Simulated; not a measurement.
# La2OF2: one candidate of a structure search

The task: take a trial cell of La2OF2 to zero force and stress.

Program: an electronic-structure code. Level of theory: DFT PBE, scalar-relativistic, plane waves, PAW. These are calculated values, not measurements.

## 1. The system as given

It takes space group I4/mmm (No. 139, tetragonal). Conventional cell: a = 4.165 Å, b = 4.165 Å, c = 10.432 Å, α = 90.00°, β = 90.00°, γ = 90.00°. Around La (site symmetry -4m2) lie 4 F at 2.45 Å and 4 La at 2.94 Å and 4 O at 3.34 Å. Around O (site symmetry 4/mmm) lie 8 F at 3.22 Å and 8 La at 3.34 Å. F (site symmetry 4mm) is surrounded by 4 La at 2.45 Å.

Structure file:

```
La O F
1.0
    -2.08227    2.08227    5.21589
     2.08227   -2.08227    5.21589
     2.08227    2.08227   -5.21589
La O F
2 1 2
Direct
  0.75000 0.25000 0.50000
  0.25000 0.75000 0.50000
  0.00000 0.00000 0.00000
  0.37450 0.37450 0.00000
  0.62550 0.62550 0.00000
```

A structure generator made this guess: species swapped into a database cell of ErCo2Si2 (I4/mmm, No. 139), with O on the Er sites, La on the Co sites and F on the Si sites. Lengths come from tabulated atomic sizes and are only a guess.

## 2. Probe: one point on a coarse mesh

input.yaml reads:

```yaml
crystal:
  lattice:
    - [-2.08227137, 2.08227137, 5.21589106]
    - [2.08227137, -2.08227137, 5.21589106]
    - [2.08227137, 2.08227137, -5.21589106]
  atoms:
    - { symbol: La, position: [0.75, 0.25, 0.5] }
    - { symbol: La, position: [0.25, 0.75, 0.5] }
    - { symbol: O, position: [0.0, 0.0, 0.0] }
    - { symbol: F, position: [0.37450001, 0.37450001, 0.0] }
    - { symbol: F, position: [0.62549999, 0.62549999, 0.0] }
basis:
  ecutwfc: 420
kpoints:
  mp_grid: { grid: [6, 6, 6] }
hamiltonian:
  xc: pbe
scf:
  occupations: { method: gaussian, width: 0.1 }
  lower_state_search: "off"
output:
  forces: true
  stress: true
  eigenvalues: true
```

Command:

```console
$ dft run input.yaml --threads 1 --pin off --max-ram 2560MiB --backend cpu --events-out ev --progress --plain --runs-dir out
```

Log, shortened:

```text
Warning: RAYON_NUM_THREADS=1 ignored (pool sized by the plan → 1); use --threads N
[...]
Pseudopotentials: kind: paw
Pseudopotential: La, paw, valence charge 11, recommended cutoff 420 eV (normal), La.paw
Pseudopotential: O, paw, valence charge 6, recommended cutoff 420 eV (normal), O.paw
Pseudopotential: F, paw, valence charge 7, recommended cutoff 420 eV (normal), F.paw
Functional definition: PBE
[...]
Crystal: 5 atoms, lattice volume = 90.461 Å³
Basis set: ecut = 420 eV, 1717 PW (Γ), FFT grids on a1+a3, a2+a3, a3, exchange–correlation on 60×60×90 points (8 copies of the dense FFT grid, shifted against one another)
Bands: 26, of which v1, the nominal top of the filled ones, is band 21 counted from 1 (20 counted from 0)
Symmetry: 16 space group operations
Space group: I4/mmm (ITA 139), of the structure as read, at distance tolerance 4.5e-5 Å
k-points: 30 of 216
[...]
SCF iter   1: F=—  HF=-14684.883112 eV  |F-HF|=—  |Δ(HF+E_count)|=         —  Δρ=9.21e-3  dr2=4.84e-2  ethr=1.77e-3  ⟨swp⟩=5.1  Hψ=3471  notcnv=0
[...]
SCF iter   8: F=-14684.879022 eV  HF=-14684.879022 eV  |F-HF|=1.29e-8  |Δ(HF+E_count)|=   4.02e-7  Δρ=5.13e-6  dr2=1.53e-8  ethr=2.38e-10  ⟨swp⟩=9.0  Hψ=4071  notcnv=0
[...]
SCF converged after 8 iterations
Free energy (F): -14684.879022 eV
[...]
E sigma→0 (E₀):  -14684.870992 eV
Entropy (-TS):   -0.016062 eV (-3.212 meV/atom)
Fermi energy:    10.426960 eV
[...]
--- Forces (eV/Å), atoms counted from 1 ---
  atom   1  La     0.00000000     0.00000000     0.00000000
  atom   2  La     0.00000000     0.00000000     0.00000000
  atom   3  O      0.00000000     0.00000000     0.00000000
  atom   4  F      0.00000000     0.00000000    -0.21125051
  atom   5  F      0.00000000     0.00000000     0.21125051
[...]
--- Stress (GPa, compression-positive) ---
       23.281475      -0.000000       0.000000
       -0.000000      23.281475      -0.000000
        0.000000       0.000000     -25.631664
  P = ⅓ Tr σ = 6.9771 GPa (69.771 kbar)
--- Band table (eV; the first three rows and the last of 30) ---
  k-point 0: bands = ["-23.5523", "-21.9240", "-15.2942", "-14.8903", "-8.4646", "-8.4646", "-6.4198", "-5.6632", "-5.1223", "-4.9136", "-4.9136", "2.8989", "2.9569", "2.9569", "3.0174", "3.9378", "3.9378", "8.2231", "8.3678", "9.5375", "9.5375", "10.4434", "10.6738", "11.6328", [...]
[...]
```

It took 23 s on 1 thread of Intel Xeon at 2.50GHz (Skylake/Cascade Lake), shared host; peak memory 0.41 GiB.

From the probe: pressure 7.0 GPa, largest force 0.21 eV/Å, gap on this mesh none (metal). A cheap, loose relaxation comes first.

## 3. Coarse relaxation

Edit input.yaml of step 2 so:

```diff
@@ -24 +24,6 @@
   eigenvalues: true
+relax:
+  adjacent_minimum: "off"
+  f_tol: 0.04
+  max_steps: 70
+  cell: { stress_tol: 0.4 }
```

Command:

```console
$ dft run input.yaml --threads 1 --pin off --max-ram 2560MiB --backend cpu --events-out ev --progress --plain --runs-dir out
```

Log:

```text
Warning: RAYON_NUM_THREADS=1 ignored (pool sized by the plan → 1); use --threads N
basis.fft_grid_basis auto: the FFT boxes are laid along the combinations [[1, 0, 1], [0, 1, 1], [0, 0, 1]] of the cell's own vectors, 4.165, 4.165 and 5.990 Å long. The dense box has 30×30×45 points. Along the cell's own vectors, as sized, it would have 45×45×45, 2.25 times as many. Of the 16 symmetry operations that the crystal satisfies within crystal.symmetry.tolerance (time reversal apart; of a slab, those that keep its plane) the dense box along the cell's own vectors carries 16, and the one as laid loses 12 of those. basis.fft_grid_basis: typed keeps the cell's own vectors: state it where this run's energies or levels are differenced outside the engine with another run's, or held beside a run that keeps those vectors.
Engine: dft, x86_64-unknown-linux-gnu
[... 5 set-up lines as earlier in the session ...]
  parameter kappa = 0.804
  parameter beta = 0.06672455060314922
  exchange = pbe_x(kappa = kappa, mu = beta*pi^2/3)
  correlation = pbe_c(beta = beta)
Crystal: 5 atoms, lattice volume = 90.461 Å³
Basis set: ecut = 420 eV, 1717 PW (Γ), FFT grids on a1+a3, a2+a3, a3, exchange–correlation on 60×60×90 points (8 copies of the dense FFT grid, shifted against one another)
Bands: 26, of which v1, the nominal top of the filled ones, is band 21 counted from 1 (20 counted from 0)
[... 2 set-up lines as earlier in the session ...]
k-points: 30 of 216
Non-local potential: La, projectors of the file, l = 0: 3, l = 1: 2, l = 2: 2, l = 3: 3
Non-local potential: O, projectors of the file, l = 0: 2, l = 1: 2, l = 2: 1
Non-local potential: F, projectors of the file, l = 0: 2, l = 1: 2, l = 2: 1
PAW form: soft (Blöchl's): semilocal exchange-correlation on the pseudo side does not see the compensation charge
PAW one-centre angular grid: La, 590 points (default); XC on 64 Gauss nodes
PAW one-centre angular grid: O, 110 points (default); XC on 64 Gauss nodes
PAW one-centre angular grid: F, 110 points (default); XC on 64 Gauss nodes
Initial density: superposition of atomic densities (neutral atoms: chi_scale 0, normalization atom), corrected by the library's trained network
Initial wavefunctions: pseudopotential atomic-orbital guess
Functional: x = pbe(κ = 0.804, μ = 0.2195149727645171), c = pbe(β = 0.06672455060314922)
SCF iter   1: F=—  HF=-14684.883112 eV  |F-HF|=—  |Δ(HF+E_count)|=         —  Δρ=9.21e-3  dr2=4.84e-2  ethr=1.77e-3  ⟨swp⟩=5.1  Hψ=3471  notcnv=0
preconditioner: auto → LDOS  [metal: Δε(μ)=0.044 eV  Ē_g=10.751 eV  σ=0.100 eV  W_gap=0.24  n_scr=22 (ndim 8)  ℏωp=22.8 eV  f_vac=0.042  D(μ)=3.17/eV (n_scr^D=32)  β→1.0]
SCF iter   2: F=—  HF=-14684.883338 eV  |F-HF|=—  |Δ(HF+E_count)|=   2.25e-4  Δρ=6.07e-3  dr2=3.70e-2  ethr=1.15e-4  ⟨swp⟩=3.1  Hψ=1872  notcnv=0  defer=7
SCF iter   3: F=—  HF=-14684.883086 eV  |F-HF|=—  |Δ(HF+E_count)|=   2.52e-4  Δρ=5.86e-3  dr2=3.64e-2  ethr=8.82e-5  ⟨swp⟩=2.3  Hψ=1287  notcnv=0  defer=7
SCF iter   4: F=—  HF=-14684.879388 eV  |F-HF|=—  |Δ(HF+E_count)|=   3.70e-3  Δρ=2.03e-3  dr2=4.19e-3  ethr=8.68e-5  ⟨swp⟩=2.0  Hψ=1112  notcnv=0  defer=7
SCF iter   5: F=—  HF=-14684.879034 eV  |F-HF|=—  |Δ(HF+E_count)|=   3.55e-4  Δρ=5.03e-4  dr2=2.52e-4  ethr=9.98e-6  ⟨swp⟩=2.0  Hψ=910  notcnv=0  defer=7
SCF iter   6: F=—  HF=-14684.879037 eV  |F-HF|=—  |Δ(HF+E_count)|=   2.79e-6  Δρ=9.03e-5  dr2=4.51e-6  ethr=6.01e-7  ⟨swp⟩=2.0  Hψ=1326  notcnv=0  defer=7
SCF iter   7: F=—  HF=-14684.879022 eV  |F-HF|=—  |Δ(HF+E_count)|=   1.47e-5  Δρ=2.22e-5  dr2=2.84e-7  ethr=1.07e-8  ⟨swp⟩=2.0  Hψ=1368  notcnv=0  defer=7
SCF iter   8: F=-14684.879022 eV  HF=-14684.879022 eV  |F-HF|=1.29e-8  |Δ(HF+E_count)|=   4.02e-7  Δρ=5.13e-6  dr2=1.53e-8  ethr=2.38e-10  ⟨swp⟩=9.0  Hψ=4071  notcnv=0
SCF 1 converged in 8 iterations: F = -14684.879022 eV  dr2 = 1.53e-8
relax step   1: F+E_penalty+E_count = -14684.87902233 eV  Δ(F+E_penalty+E_count) = +0.000e0 eV  max|allowed force component| = 2.113e-1 eV/Å  Δτ_max = 0.0000 Å  P = +6.977 GPa  Ω = 90.461 Å³  (8 SCF iters, dr2 threshold 1.00e-7 eV, accepted)
Crystal: 5 atoms, lattice volume = 93.156 Å³
Basis set: ecut = 420 eV, 1801 PW (Γ), FFT grids on a1+a3, a2+a3, a3, exchange–correlation on 60×60×90 points (8 copies of the dense FFT grid, shifted against one another)
Initial density: handed on by an earlier stage of this run
Initial wavefunctions: those handed on with the density
iter 1 solved again at ethr=7.19e-4 eV; its pass at ethr=3.10e-3 eV (dr2=3.02e-1 eV) is discarded
SCF iter   1: F=—  HF=-14686.472757 eV  |F-HF|=—  |Δ(HF+E_count)|=         —  Δρ=1.59e-2  dr2=3.00e-1  ethr=7.19e-4  ⟨swp⟩=1.3  Hψ=6605  notcnv=0
preconditioner: auto → LDOS  [metal: Δε(μ)=0.083 eV  Ē_g=11.000 eV  σ=0.100 eV  W_gap=0.39  n_scr=22 (ndim 8)  ℏωp=22.4 eV  f_vac=0.024  D(μ)=3.89/eV (n_scr^D=32)  β→1.0]
SCF iter   2: F=—  HF=-14686.498197 eV  |F-HF|=—  |Δ(HF+E_count)|=   2.54e-2  Δρ=2.71e-2  dr2=7.86e-1  ethr=7.15e-4  ⟨swp⟩=5.5  Hψ=1864  notcnv=0  recentre
SCF iter   3: F=—  HF=-14686.424059 eV  |F-HF|=—  |Δ(HF+E_count)|=   7.41e-2  Δρ=9.22e-3  dr2=1.05e-1  ethr=7.15e-4  ⟨swp⟩=3.5  Hψ=1728  notcnv=0  defer=3
SCF iter   4: F=—  HF=-14686.407136 eV  |F-HF|=—  |Δ(HF+E_count)|=   1.69e-2  Δρ=1.34e-3  dr2=1.65e-3  ethr=2.51e-4  ⟨swp⟩=2.9  Hψ=1129  notcnv=0  defer=3
SCF iter   5: F=—  HF=-14686.408098 eV  |F-HF|=—  |Δ(HF+E_count)|=   9.62e-4  Δρ=4.60e-4  dr2=2.05e-4  ethr=3.94e-6  ⟨swp⟩=2.0  Hψ=1465  notcnv=0  defer=3
SCF iter   6: F=—  HF=-14686.408084 eV  |F-HF|=—  |Δ(HF+E_count)|=   1.36e-5  Δρ=1.38e-4  dr2=1.91e-5  ethr=4.89e-7  ⟨swp⟩=2.4  Hψ=1265  notcnv=0  defer=4
SCF iter   7: F=—  HF=-14686.408096 eV  |F-HF|=—  |Δ(HF+E_count)|=   1.15e-5  Δρ=3.62e-5  dr2=7.38e-7  ethr=4.54e-8  ⟨swp⟩=2.5  Hψ=1323  notcnv=0  defer=4
SCF iter   8: F=-14686.408096 eV  HF=-14686.408096 eV  |F-HF|=2.07e-8  |Δ(HF+E_count)|=   3.45e-7  Δρ=1.06e-5  dr2=9.43e-8  ethr=1.19e-9  ⟨swp⟩=9.5  Hψ=4731  notcnv=0
SCF 2 converged in 8 iterations: F = -14686.408096 eV  dr2 = 9.43e-8
relax step   2: F+E_penalty+E_count = -14686.40809592 eV  Δ(F+E_penalty+E_count) = -1.529e0 eV  max|allowed force component| = 5.559e-1 eV/Å  Δτ_max = 0.0198 Å  P = +1.630 GPa  Ω = 93.156 Å³  energy of the carried Pulay correction = -6.543e-3 eV  (8 SCF iters, dr2 threshold 5.00e-7 eV, accepted)
Crystal: 5 atoms, lattice volume = 92.604 Å³
Basis set: ecut = 420 eV, 1831 PW (Γ), FFT grids on a1+a3, a2+a3, a3, exchange–correlation on 60×60×90 points (8 copies of the dense FFT grid, shifted against one another)
iter 1 solved again at ethr=1.27e-4 eV; its pass at ethr=3.10e-3 eV (dr2=5.35e-2 eV) is discarded
SCF iter   1: F=—  HF=-14687.403727 eV  |F-HF|=—  |Δ(HF+E_count)|=         —  Δρ=8.96e-3  dr2=5.33e-2  ethr=1.27e-4  ⟨swp⟩=2.0  Hψ=7044  notcnv=0
preconditioner: auto → LDOS  [metal: Δε(μ)=0.045 eV  Ē_g=11.103 eV  σ=0.100 eV  W_gap=0.24  n_scr=14 (ndim 8)  ℏωp=22.5 eV  f_vac=0.012  D(μ)=3.13/eV (n_scr^D=30)  β→1.0]
SCF iter   2: F=—  HF=-14687.408550 eV  |F-HF|=—  |Δ(HF+E_count)|=   4.82e-3  Δρ=1.01e-2  dr2=1.03e-1  ethr=1.27e-4  ⟨swp⟩=5.0  Hψ=1918  notcnv=0  defer=1
SCF iter   3: F=—  HF=-14687.402044 eV  |F-HF|=—  |Δ(HF+E_count)|=   6.51e-3  Δρ=7.32e-3  dr2=5.56e-2  ethr=1.27e-4  ⟨swp⟩=3.3  Hψ=1717  notcnv=0  defer=1
SCF iter   4: F=—  HF=-14687.395114 eV  |F-HF|=—  |Δ(HF+E_count)|=   6.93e-3  Δρ=2.85e-3  dr2=8.70e-3  ethr=1.27e-4  ⟨swp⟩=2.0  Hψ=869  notcnv=0  defer=1
SCF iter   5: F=—  HF=-14687.394123 eV  |F-HF|=—  |Δ(HF+E_count)|=   9.91e-4  Δρ=6.37e-4  dr2=3.93e-4  ethr=2.07e-5  ⟨swp⟩=2.0  Hψ=869  notcnv=0  defer=1
SCF iter   6: F=—  HF=-14687.394035 eV  |F-HF|=—  |Δ(HF+E_count)|=   8.80e-5  Δρ=8.12e-5  dr2=5.21e-6  ethr=9.36e-7  ⟨swp⟩=2.0  Hψ=1293  notcnv=0  defer=1
SCF iter   7: F=-14687.394036 eV  HF=-14687.394036 eV  |F-HF|=1.28e-7  |Δ(HF+E_count)|=   8.70e-7  Δρ=2.53e-5  dr2=3.55e-7  ethr=1.19e-9  ⟨swp⟩=9.9  Hψ=6156  notcnv=0
SCF 3 converged in 7 iterations: F = -14687.394036 eV  dr2 = 3.55e-7
relax step   3: F+E_penalty+E_count = -14687.39403583 eV  Δ(F+E_penalty+E_count) = -9.859e-1 eV  max|allowed force component| = 6.548e-1 eV/Å  Δτ_max = 0.0232 Å  P = -0.173 GPa  Ω = 92.604 Å³  energy of the carried Pulay correction = -5.219e-3 eV  (7 SCF iters, dr2 threshold 5.00e-7 eV, accepted)
[... from here on, the SCF cycles and remarks between the steps are left out ...]
relax step   4: F+E_penalty+E_count = -14688.11577025 eV  Δ(F+E_penalty+E_count) = -7.217e-1 eV  max|allowed force component| = 6.289e-1 eV/Å  Δτ_max = 0.0350 Å  P = -0.960 GPa  Ω = 90.829 Å³  energy of the carried Pulay correction = -9.032e-4 eV  (8 SCF iters, dr2 threshold 5.00e-7 eV, accepted)
relax step   5: F+E_penalty+E_count = -14688.59971753 eV  Δ(F+E_penalty+E_count) = -4.839e-1 eV  max|allowed force component| = 4.136e-1 eV/Å  Δτ_max = 0.0559 Å  P = +0.903 GPa  Ω = 86.747 Å³  energy of the carried Pulay correction = +9.345e-3 eV  (9 SCF iters, dr2 threshold 5.00e-7 eV, accepted)
relax step   6: F+E_penalty+E_count = -14688.91935338 eV  Δ(F+E_penalty+E_count) = -3.196e-1 eV  max|allowed force component| = 3.589e-1 eV/Å  Δτ_max = 0.0654 Å  P = +1.126 GPa  Ω = 84.064 Å³  energy of the carried Pulay correction = +1.634e-2 eV  (8 SCF iters, dr2 threshold 5.00e-7 eV, accepted)
relax step   7: F+E_penalty+E_count = -14688.96695153 eV  Δ(F+E_penalty+E_count) = -4.760e-2 eV  max|allowed force component| = 1.669e-1 eV/Å  Δτ_max = 0.1029 Å  P = -0.071 GPa  Ω = 84.219 Å³  energy of the carried Pulay correction = +1.593e-2 eV  (9 SCF iters, dr2 threshold 5.00e-7 eV, accepted)
relax step   8: F+E_penalty+E_count = -14688.97201072 eV  Δ(F+E_penalty+E_count) = -5.059e-3 eV  max|allowed force component| = 1.462e-2 eV/Å  Δτ_max = 0.0304 Å  P = -0.003 GPa  Ω = 84.224 Å³  energy of the carried Pulay correction = +1.592e-2 eV  (8 SCF iters, dr2 threshold 5.00e-7 eV, accepted)
relax step   9: F+E_penalty+E_count = -14689.11889359 eV  Δ(F+E_penalty+E_count) = -1.469e-1 eV  max|allowed force component| = 6.069e-3 eV/Å  Δτ_max = 0.0000 Å  P = +2.214 GPa  Ω = 84.224 Å³  stress off target by 3.38e0 GPa  SCF on the basis re-selected at this cell (its energy is not comparable with the rows above)  (7 SCF iters)
relax step  10: F+E_penalty+E_count = -14689.13376781 eV  Δ(F+E_penalty+E_count) = -1.487e-2 eV  max|allowed force component| = 9.182e-2 eV/Å  Δτ_max = 0.0133 Å  P = -0.313 GPa  Ω = 85.922 Å³  energy of the carried Pulay correction = -4.095e-3 eV  (8 SCF iters, dr2 threshold 5.00e-7 eV, accepted)
relax step  11: F+E_penalty+E_count = -14689.13479639 eV  Δ(F+E_penalty+E_count) = -1.029e-3 eV  max|allowed force component| = 2.688e-3 eV/Å  Δτ_max = 0.0100 Å  P = -0.100 GPa  Ω = 85.990 Å³  energy of the carried Pulay correction = -4.358e-3 eV  (6 SCF iters, dr2 threshold 5.00e-7 eV, accepted)
iter 1 solved again at ethr=3.27e-8 eV; its pass at ethr=3.10e-3 eV (dr2=1.37e-5 eV) is discarded
SCF iter   1: F=—  HF=-14689.139957 eV  |F-HF|=—  |Δ(HF+E_count)|=         —  Δρ=2.14e-4  dr2=5.86e-6  ethr=3.27e-8  ⟨swp⟩=6.9  Hψ=6404  notcnv=0
preconditioner: auto → Kerker (q_TF=auto, 2.421 Å⁻¹)  [metal: Δε(μ)=0.034 eV  Ē_g=11.335 eV  σ=0.100 eV  W_gap=0.19  n_scr=14 (ndim 8)  ℏωp=23.3 eV  f_vac=0.000  D(μ)=2.22/eV (n_scr^D=14)]
SCF iter   2: F=—  HF=-14689.139993 eV  |F-HF|=—  |Δ(HF+E_count)|=   3.67e-5  Δρ=9.85e-5  dr2=1.78e-6  ethr=1.40e-8  ⟨swp⟩=2.0  Hψ=1322  notcnv=0
SCF iter   3: F=—  HF=-14689.140005 eV  |F-HF|=—  |Δ(HF+E_count)|=   1.16e-5  Δρ=4.72e-5  dr2=3.19e-7  ethr=4.24e-9  ⟨swp⟩=2.0  Hψ=877  notcnv=0
SCF iter   4: F=—  HF=-14689.140008 eV  |F-HF|=—  |Δ(HF+E_count)|=   2.92e-6  Δρ=1.41e-5  dr2=1.62e-7  ethr=7.60e-10  ⟨swp⟩=2.0  Hψ=1274  notcnv=0
SCF iter   5: F=—  HF=-14689.140008 eV  |F-HF|=—  |Δ(HF+E_count)|=   2.39e-8  Δρ=2.96e-6  dr2=1.41e-8  ethr=3.85e-10  ⟨swp⟩=2.9  Hψ=1343  notcnv=0
SCF iter   6: F=-14689.140008 eV  HF=-14689.140008 eV  |F-HF|=5.82e-10  |Δ(HF+E_count)|=   6.71e-9  Δρ=9.01e-7  dr2=1.53e-9  ethr=7.62e-12  ⟨swp⟩=5.9  Hψ=3013  notcnv=0
SCF 12 converged in 6 iterations: F = -14689.140008 eV  dr2 = 1.53e-9
relax step  12: F+E_penalty+E_count = -14689.14000782 eV  Δ(F+E_penalty+E_count) = -5.211e-3 eV  max|allowed force component| = 3.012e-3 eV/Å  Δτ_max = 0.0000 Å  P = +0.028 GPa  Ω = 85.990 Å³  stress off target by 1.30e-1 GPa  SCF on the basis re-selected at this cell (its energy is not comparable with the rows above)  (6 SCF iters)
basis re-selected at this cell: Δ(F+E_penalty+E_count) = -5.211e-3 eV, ΔP = +0.127 GPa vs the last step (what re-selecting the basis moved, of the pressure what is left beyond the Pulay correction that the steps carried, after the strain that the cell walked since its last selection, with what the two solves' SCF thresholds leave and, on support functions, any second-order correction that the steps lacked; it is no measure of the basis error at this ecutwfc). This SCF's stress stands 1.30e-1 GPa from its target on what of the cell is left free (relax.cell.stress_tol is 4.00e-1 GPa) and its largest allowed force component is 3.01e-3 eV/Å (relax.f_tol is 4.00e-2 eV/Å): within both
SCF converged after 6 iterations
Free energy (F): -14689.140008 eV
Harris-Foulkes:  -14689.140008 eV  (|F-HF|=5.82e-10)
Internal energy: -14689.128913 eV  (E = F + TS)
E sigma→0 (E₀):  -14689.134460 eV
Entropy (-TS):   -0.011095 eV (-2.219 meV/atom)
Fermi energy:    12.598208 eV
--- Per-component energies (eV) ---
  E_band       = -70.786146
  E_kinetic    = 973.754339
  E_local      = -2047.257975  (includes V_loc(G=0)·N_el)
  E_nonlocal   = 388.254118
  E_hartree    = 752.692527
  E_xc         = -513.197370
  E_vxc        = -595.472500  (∫ρ·V_xc dr)
  E_paw        = -11392.682949  (= ΣΔE_a)
  E_vpaw       = -295.455377  (= ΣTr[D̂ρ^β])
  E_aug_tail   = 0.006481  (compensation charges beyond the density's cutoff)
  E_ewald      = -2850.698084
  E_smearing   = -0.011095  (= −TS)
  E_closure    = -0.000000  (closes the sum)
  Σ components = -14689.140008   (vs F -14689.140008, Δ=0.00e0)
--- Forces (eV/Å), atoms counted from 1 ---
  atom   1  La    -0.00000000     0.00000000     0.00000000
  atom   2  La     0.00000000    -0.00000000     0.00000000
  atom   3  O      0.00000000     0.00000000     0.00000000
  atom   4  F     -0.00000000    -0.00000000     0.00301174
  atom   5  F      0.00000000     0.00000000    -0.00301174
  max |Σ_I F_I| component: 3.90e-18 eV/Å
--- Stress (GPa, compression-positive) ---
        0.106778       0.000000       0.000000
        0.000000       0.106778       0.000000
        0.000000       0.000000      -0.130194
  P = ⅓ Tr σ = 0.0278 GPa (0.278 kbar)
--- Band table (eV; the first three rows and the last of 30) ---
  k-point 0: bands = ["-21.3915", "-20.7740", "-13.6467", "-13.6447", "-5.8074", "-5.8074", "-5.0338", "-4.8324", "-4.6225", "-4.2531", "-4.2531", "4.1702", "4.4886", "4.4886", "5.4684", "5.6381", "5.6381", "8.7022", "8.7022", "9.5424", "10.6807", "11.8974", "13.5121", "13.6375", "13.6375", "13.6522"]
  k-point 1: bands = ["-21.3120", "-20.8343", "-13.7646", "-13.6963", "-5.6664", "-5.3763", "-5.2034", "-4.9242", "-4.5694", "-4.3287", "-4.1548", "4.0820", "4.4534", "4.5760", "4.9824", "5.4141", "5.9294", "8.5247", "8.7575", "9.5250", "11.4093", "12.0145", "13.5420", "13.5821", "13.6424", "13.6447"]
  k-point 2: bands = ["-21.1440", "-20.9511", "-14.0188", "-13.7923", "-5.5832", "-5.3250", "-5.0917", "-4.5296", "-4.3928", "-4.3725", "-3.9561", "4.0233", "4.2772", "4.5283", "4.5571", "4.7883", "5.9902", "8.5191", "9.0033", "9.4307", "11.9548", "12.9093", "13.2980", "13.5056", "13.5331", "13.5922"]
  k-point 29: bands = ["-21.3342", "-20.8180", "-13.9783", "-13.3278", "-5.9783", "-5.9047", "-5.9047", "-4.3208", "-4.1920", "-4.1920", "-4.1383", "4.3092", "4.9767", "4.9767", "5.3064", "5.3064", "5.5529", "9.1440", "9.1440", "9.3649", "11.0178", "12.9096", "13.2916", "13.3617", "13.4898", "13.4898"]
--- Relaxed structure (10 steps of the walk, 10 accepted, 2 SCFs on fresh bases) ---
  F+E_penalty+E_count = -14689.14000782 eV   max|allowed force component| = 3.012e-3 eV/Å   (the final SCF, on the basis selected at the relaxed cell)
  cell:  # Å, volume = 85.9896 Å³
    - [-2.3632068218211875, 2.3632068218211875, 3.8493070279016837]
    - [2.3632068218211875, -2.3632068218211875, 3.8493070279016837]
    - [2.3632068218211875, 2.3632068218211875, -3.8493070279016837]
  atoms:
    - { symbol: La, position: [0.75, 0.25, 0.5] }
    - { symbol: La, position: [0.25, 0.75, 0.5] }
    - { symbol: O, position: [3.3258429979110937e-19, 3.325842997911094e-19, 6.273905604003273e-35] }
    - { symbol: F, position: [0.3462091116241086, 0.3462091116241086, 8.96271098037306e-35] }
    - { symbol: F, position: [0.6537908883758913, 0.6537908883758913, 1.1368560746893437e-34] }
```

It took 4 min on 1 thread of Intel Xeon at 2.50GHz (Skylake/Cascade Lake), shared host; peak memory 0.43 GiB.

Step by step:

| step | E - E(step 1) (eV/cell) | largest force component (eV/Å) | pressure (GPa) | volume (Å³) |
| --- | --- | --- | --- | --- |
| 1 | 0.0000 | 0.2113 | 6.98 | 90.46 |
| 2 | -1.5291 | 0.5559 | 1.63 | 93.16 |
| 3 | -2.5150 | 0.6548 | -0.17 | 92.60 |
| 4 | -3.2367 | 0.6289 | -0.96 | 90.83 |
| 5 | -3.7207 | 0.4136 | 0.90 | 86.75 |
| 6 | -4.0403 | 0.3589 | 1.13 | 84.06 |
| 7 | -4.0879 | 0.1669 | -0.07 | 84.22 |
| 8 | -4.0930 | 0.0146 | 0.00 | 84.22 |
| 9 | -4.2399 | 0.0061 | 2.21 | 84.22 |
| 10 | -4.2547 | 0.0918 | -0.31 | 85.92 |
| 11 | -4.2558 | 0.0027 | -0.10 | 85.99 |
| 12 | -4.2610 | 0.0030 | 0.03 | 85.99 |

Step 1 is the start. Steps 9, 12 each repeat the geometry before them on a plane-wave basis chosen anew, so the energy can jump there without any move.

Lengths and angles in the start's conventional setting:

|  | before | after | change |
| --- | --- | --- | --- |
| a (Å) | 4.165 | 4.726 | +13.5 % |
| b (Å) | 4.165 | 4.726 | +13.5 % |
| c (Å) | 10.432 | 7.699 | -26.2 % |
| volume (Å³/atom) | 18.09 | 17.20 | -4.9 % |
| shortest distance (Å) | 2.454 | 2.368 | -3.5 % |
| space group (0.01 Å) | I4/mmm | I4/mmm | same |

The run keeps the 16 symmetry operations of the start, so it could not have lowered the symmetry.

[end of part 1 of 2]
